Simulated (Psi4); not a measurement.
# B3LYP/6-31G(d) (spherical functions) run of TiH4O4 (SMILES O[Ti](O)(O)O)

What is the energy change on altering one bond length of TiH4O4 at B3LYP/6-31G* (spherical functions)? 

The calculation is run with Psi4 1.11.

### 1 The system as given

The species is TiH4O4 (9 atoms), meant as a singlet with charge 0. As SMILES, `O[Ti](O)(O)O`. The shape is that of a PBE0-D4/def2-TZVP optimisation. This is one conformer, not always the lowest.

Bond lengths: O1–Ti2 1.801 Å, Ti2–O3 1.801 Å, Ti2–O4 1.801 Å, Ti2–O5 1.801 Å, O1–H6 0.958 Å, O3–H7 0.958 Å, O4–H8 0.958 Å, O5–H9 0.958 Å. Angles: O1–Ti2–O3 108.5°, O1–Ti2–O4 109.9°, O1–Ti2–O5 110.0°, O3–Ti2–O4 110.0°, O3–Ti2–O5 109.9°, O4–Ti2–O5 108.5°, Ti2–O1–H6 129.5°, Ti2–O3–H7 129.5°, Ti2–O4–H8 129.5°, Ti2–O5–H9 129.6°.

### 2 Energy and gradient at B3LYP/6-31G(d) (spherical functions)

h4o4ti.xyz reads:

```xyz
9
H4O4Ti
O     -0.125250     1.268390    -1.272730
Ti     0.000070     0.000090    -0.000050
O      1.651710    -0.715310    -0.066120
O     -1.235630    -1.279200    -0.283830
O     -0.290490     0.726280     1.622320
H     -0.813470     1.413950    -1.922910
H      2.270980    -0.885970     0.644480
H     -1.123140    -2.176250    -0.600550
H     -0.334770     1.648010     1.879390
```

run.py reads:

```python
import numpy as np
from ase.calculators.psi4 import Psi4
from ase.io import read

mol = read('h4o4ti.xyz')
calc = Psi4(atoms=mol, method='b3lyp', basis='6-31G*', memory='2200MB', num_threads=1, charge=0, multiplicity=1, label='h4o4ti')
calc.psi4.set_options({'puream': True, 'e_convergence': 1e-09, 'd_convergence': 1e-08, 'scf_type': 'pk', 'dft_radial_points': 99, 'dft_spherical_points': 590})
mol.calc = calc

forces = mol.get_forces()
print(f'energy: {mol.get_potential_energy():.6f} eV')
print('forces / eV A^-1')
print(np.round(forces, 5))
```

On the command line:

```bash
$ python run.py
```

h4o4ti.dat:

```text
[...]
  Running in c1 symmetry.
[...]
  Nuclear repulsion =  327.335093136810826
[...]
  Multiplicity = 1
[...]
  Nalpha       = 29
  Nbeta        = 29
[...]
    Number of basis functions: 98
[...]
   @RKS iter   1: -1151.94450870132368   -5.61261e-01   1.60712e-02 DIIS/ADIIS
[...]
   @RKS iter  13: -1152.91214742060879    1.36424e-12   9.08752e-10 DIIS
[...]
    Orbital Energies [Eh]
    ---------------------
    Doubly Occupied:
       1A   -178.921927     2A    -19.973040     3A    -19.133352
       4A    -19.133318     5A    -19.133312     6A    -19.133310
       7A    -16.685787     8A    -16.685295     9A    -16.685295
      10A     -2.416137    11A     -1.530843    12A     -1.528534
      13A     -1.528529    14A     -0.966627    15A     -0.956535
      16A     -0.956113    17A     -0.956104    18A     -0.483031
      19A     -0.482019    20A     -0.482000    21A     -0.478050
      22A     -0.355334    23A     -0.346659    24A     -0.337676
      25A     -0.330030    26A     -0.330026    27A     -0.303620
      28A     -0.301497    29A     -0.301483
[...]
  @RKS Final Energy: -1152.91214742060879
   => Energetics <=
    Nuclear Repulsion Energy =            327.3350931368108263
    One-Electron Energy =               -2233.9350975697561807
    Two-Electron Energy =                 816.6390042309552655
    DFT Exchange-Correlation Energy =     -62.9511472186188925
    Empirical Dispersion Energy =           0.0000000000000000
    VV10 Nonlocal Energy =                  0.0000000000000000
    Total Energy =                      -1152.9121474206087896
[...]
 Multipole Moments:
 ------------------------------------------------------------------------------------
     Multipole            Electronic (a.u.)      Nuclear  (a.u.)        Total (a.u.)
 ------------------------------------------------------------------------------------
 L = 1.  Multiply by 2.5417464519 to convert [e a0] to [Debye]
 Dipole X            :          0.0000691           -0.0006373           -0.0005682
 Dipole Y            :          0.0005470           -0.0005809           -0.0000339
 Dipole Z            :          0.0000768            0.0005717            0.0006486
 Magnitude           :                                                    0.0008629
[...]
  -Total Gradient:
     Atom            X                  Y                   Z
    ------   -----------------  -----------------  -----------------
       1       -0.007744192154     0.000897490955    -0.006631418552
       2        0.000000712152     0.000003079737     0.000010750524
       3        0.006057818292    -0.001512623129     0.008110512453
       4        0.002003908569    -0.009380703642    -0.003414296204
       5       -0.000324097293     0.009997940235     0.001931557034
       6        0.007079093514    -0.000486858001     0.005825251547
       7       -0.005192135071     0.001173456833    -0.007482522776
       8       -0.002158827490     0.008337055791     0.003024941876
       9        0.000277912070    -0.009028896834    -0.001374680521
[...]
```

On the terminal:

```text
energy: -31372.337496 eV
forces / eV A^-1
[[ 3.9822e-01 -4.6150e-02  3.4100e-01]
 [-4.0000e-05 -1.6000e-04 -5.5000e-04]
 [-3.1151e-01  7.7780e-02 -4.1706e-01]
 [-1.0305e-01  4.8238e-01  1.7557e-01]
 [ 1.6670e-02 -5.1411e-01 -9.9320e-02]
 [-3.6402e-01  2.5040e-02 -2.9955e-01]
 [ 2.6699e-01 -6.0340e-02  3.8477e-01]
 [ 1.1101e-01 -4.2871e-01 -1.5555e-01]
 [-1.4290e-02  4.6428e-01  7.0690e-02]]
```

Run time: 35 s. Hardware: 1 thread of Intel Xeon Platinum 8375C at 2.90GHz (Ice Lake), shared host; peak memory 1 GiB.

### 3 The distorted shape: the energy at B3LYP/6-31G(d) (spherical functions)

calc.in reads:

```
memory 2200 mb

molecule system {
  0 1
  O     -0.35510222     3.59532300    -3.60766292
  Ti     0.00013228     0.00017008    -0.00009449
  O      3.12127954    -1.35173999    -0.12494869
  O     -2.33500229    -2.41733766    -0.53636097
  O     -0.54894654     1.37247029     3.06574049
  H     -1.65564953     3.87039154    -4.83632505
  H      4.29153023    -1.67424065     1.21789069
  H     -2.12242700    -4.11251648    -1.13487502
  H     -0.63262361     3.11428755     3.55153238
  units bohr
  symmetry c1
  no_reorient
  no_com
}

set puream true
set e_convergence 1e-09
set d_convergence 1e-08
set scf_type pk
set dft_radial_points 99
set dft_spherical_points 590

e_tot, wfn = energy("b3lyp/6-31G*", return_wfn=True)
oeprop(wfn, "MULLIKEN_CHARGES", "MAYER_INDICES", "QUADRUPOLE", title="B3LYP")
```

On the command line:

```bash
$ psi4 calc.in calc.out -n 1
```

calc.out (excerpt; [...] marks lines left out):

```text
[...]
  Running in c1 symmetry.
[...]
  Nuclear repulsion =  300.392787347535943
[...]
  Multiplicity = 1
[...]
  Nalpha       = 29
  Nbeta        = 29
[...]
    Number of basis functions: 98
[...]
   @RKS iter   1: -1151.68295157052171   -4.96632e-01   1.65204e-02 ADIIS/DIIS
[...]
   @RKS iter  18: -1152.79766792824762   -3.86535e-12   1.68639e-09 DIIS
[...]
  @RKS Final Energy: -1152.79766792824762
   => Energetics <=
    Nuclear Repulsion Energy =            300.3927873475359434
    One-Electron Energy =               -2178.8815272248652946
    Two-Electron Energy =                 788.5304718849395158
    DFT Exchange-Correlation Energy =     -62.8393999358577702
    Empirical Dispersion Energy =           0.0000000000000000
    VV10 Nonlocal Energy =                  0.0000000000000000
    Total Energy =                      -1152.7976679282476198
[...]
 Multipole Moments:
 ------------------------------------------------------------------------------------
     Multipole            Electronic (a.u.)      Nuclear  (a.u.)        Total (a.u.)
 ------------------------------------------------------------------------------------
 L = 1.  Multiply by 2.5417464519 to convert [e a0] to [Debye]
 Dipole X            :          1.2945148           -1.0584318            0.2360829
 Dipole Y            :        -11.8087257           10.7913888           -1.0173369
 Dipole Z            :         11.9312520          -10.8297125            1.1015395
 Magnitude           :                                                    1.5179258
 L = 2.  Multiply by 1.3450342976 to convert [e a0^2] to [Debye ang]
 Quadrupole XX       :       -179.0999660          151.0398089          -28.0601571
 Quadrupole XY       :          9.8994010          -11.6730368           -1.7736358
[...]
  Mulliken Charges: (a.u.)
   Center  Symbol    Alpha    Beta     Spin     Total
       1     O     4.40250  4.40250  0.00000 -0.80500
       2    TI    10.33023 10.33023  0.00000  1.33954
       3     O     4.37657  4.37657  0.00000 -0.75314
       4     O     4.37263  4.37263  0.00000 -0.74525
       5     O     4.38158  4.38158  0.00000 -0.76317
       6     H     0.31228  0.31228  0.00000  0.37544
       7     H     0.27542  0.27542  0.00000  0.44916
       8     H     0.27525  0.27525  0.00000  0.44949
       9     H     0.27354  0.27354  0.00000  0.45292
   Total alpha = 29.00000, Total beta = 29.00000, Total charge =  0.00000
[...]
```

Wall time 29 s (1 thread of Intel Xeon Platinum 8375C at 2.90GHz (Ice Lake), shared host); peak memory 0.93 GiB.

### 4 What came out

At B3LYP/6-31G* (spherical functions):

| quantity | value |
| --- | --- |
| first shape: total energy | -1152.91215 Eh |
| first shape: dipole moment | 0.00 D |
| first shape: HOMO energy | -8.20 eV |
| first shape: LUMO energy | -1.05 eV |
| first shape: HOMO–LUMO gap | 7.15 eV |
| first shape: largest force on an atom | 0.526 eV/Å |
| distorted shape: total energy | -1152.79767 Eh |
| distorted shape: dipole moment | 3.86 D |
| distorted shape: HOMO energy | -5.56 eV |
| distorted shape: LUMO energy | -2.70 eV |
| distorted shape: HOMO–LUMO gap | 2.86 eV |
| energy change with the O1–Ti2 bond stretched from 1.801 to 2.702 Å | 3.115 eV |

In words: With the O1–Ti2 bond stretched from 1.801 to 2.702 Å the energy rises by 3.12 eV (301 kJ/mol). The first shape isn't relaxed at this level, so the change isn't measured from a minimum. A restricted reference can't describe the breaking bond well at this length. The largest force (first shape) is 0.53 eV/Å: the shape isn't a stationary point for this species at this level. Mulliken charges (distorted shape) run from -0.81 on O1 to +1.34 on Ti2; they depend strongly on the basis.
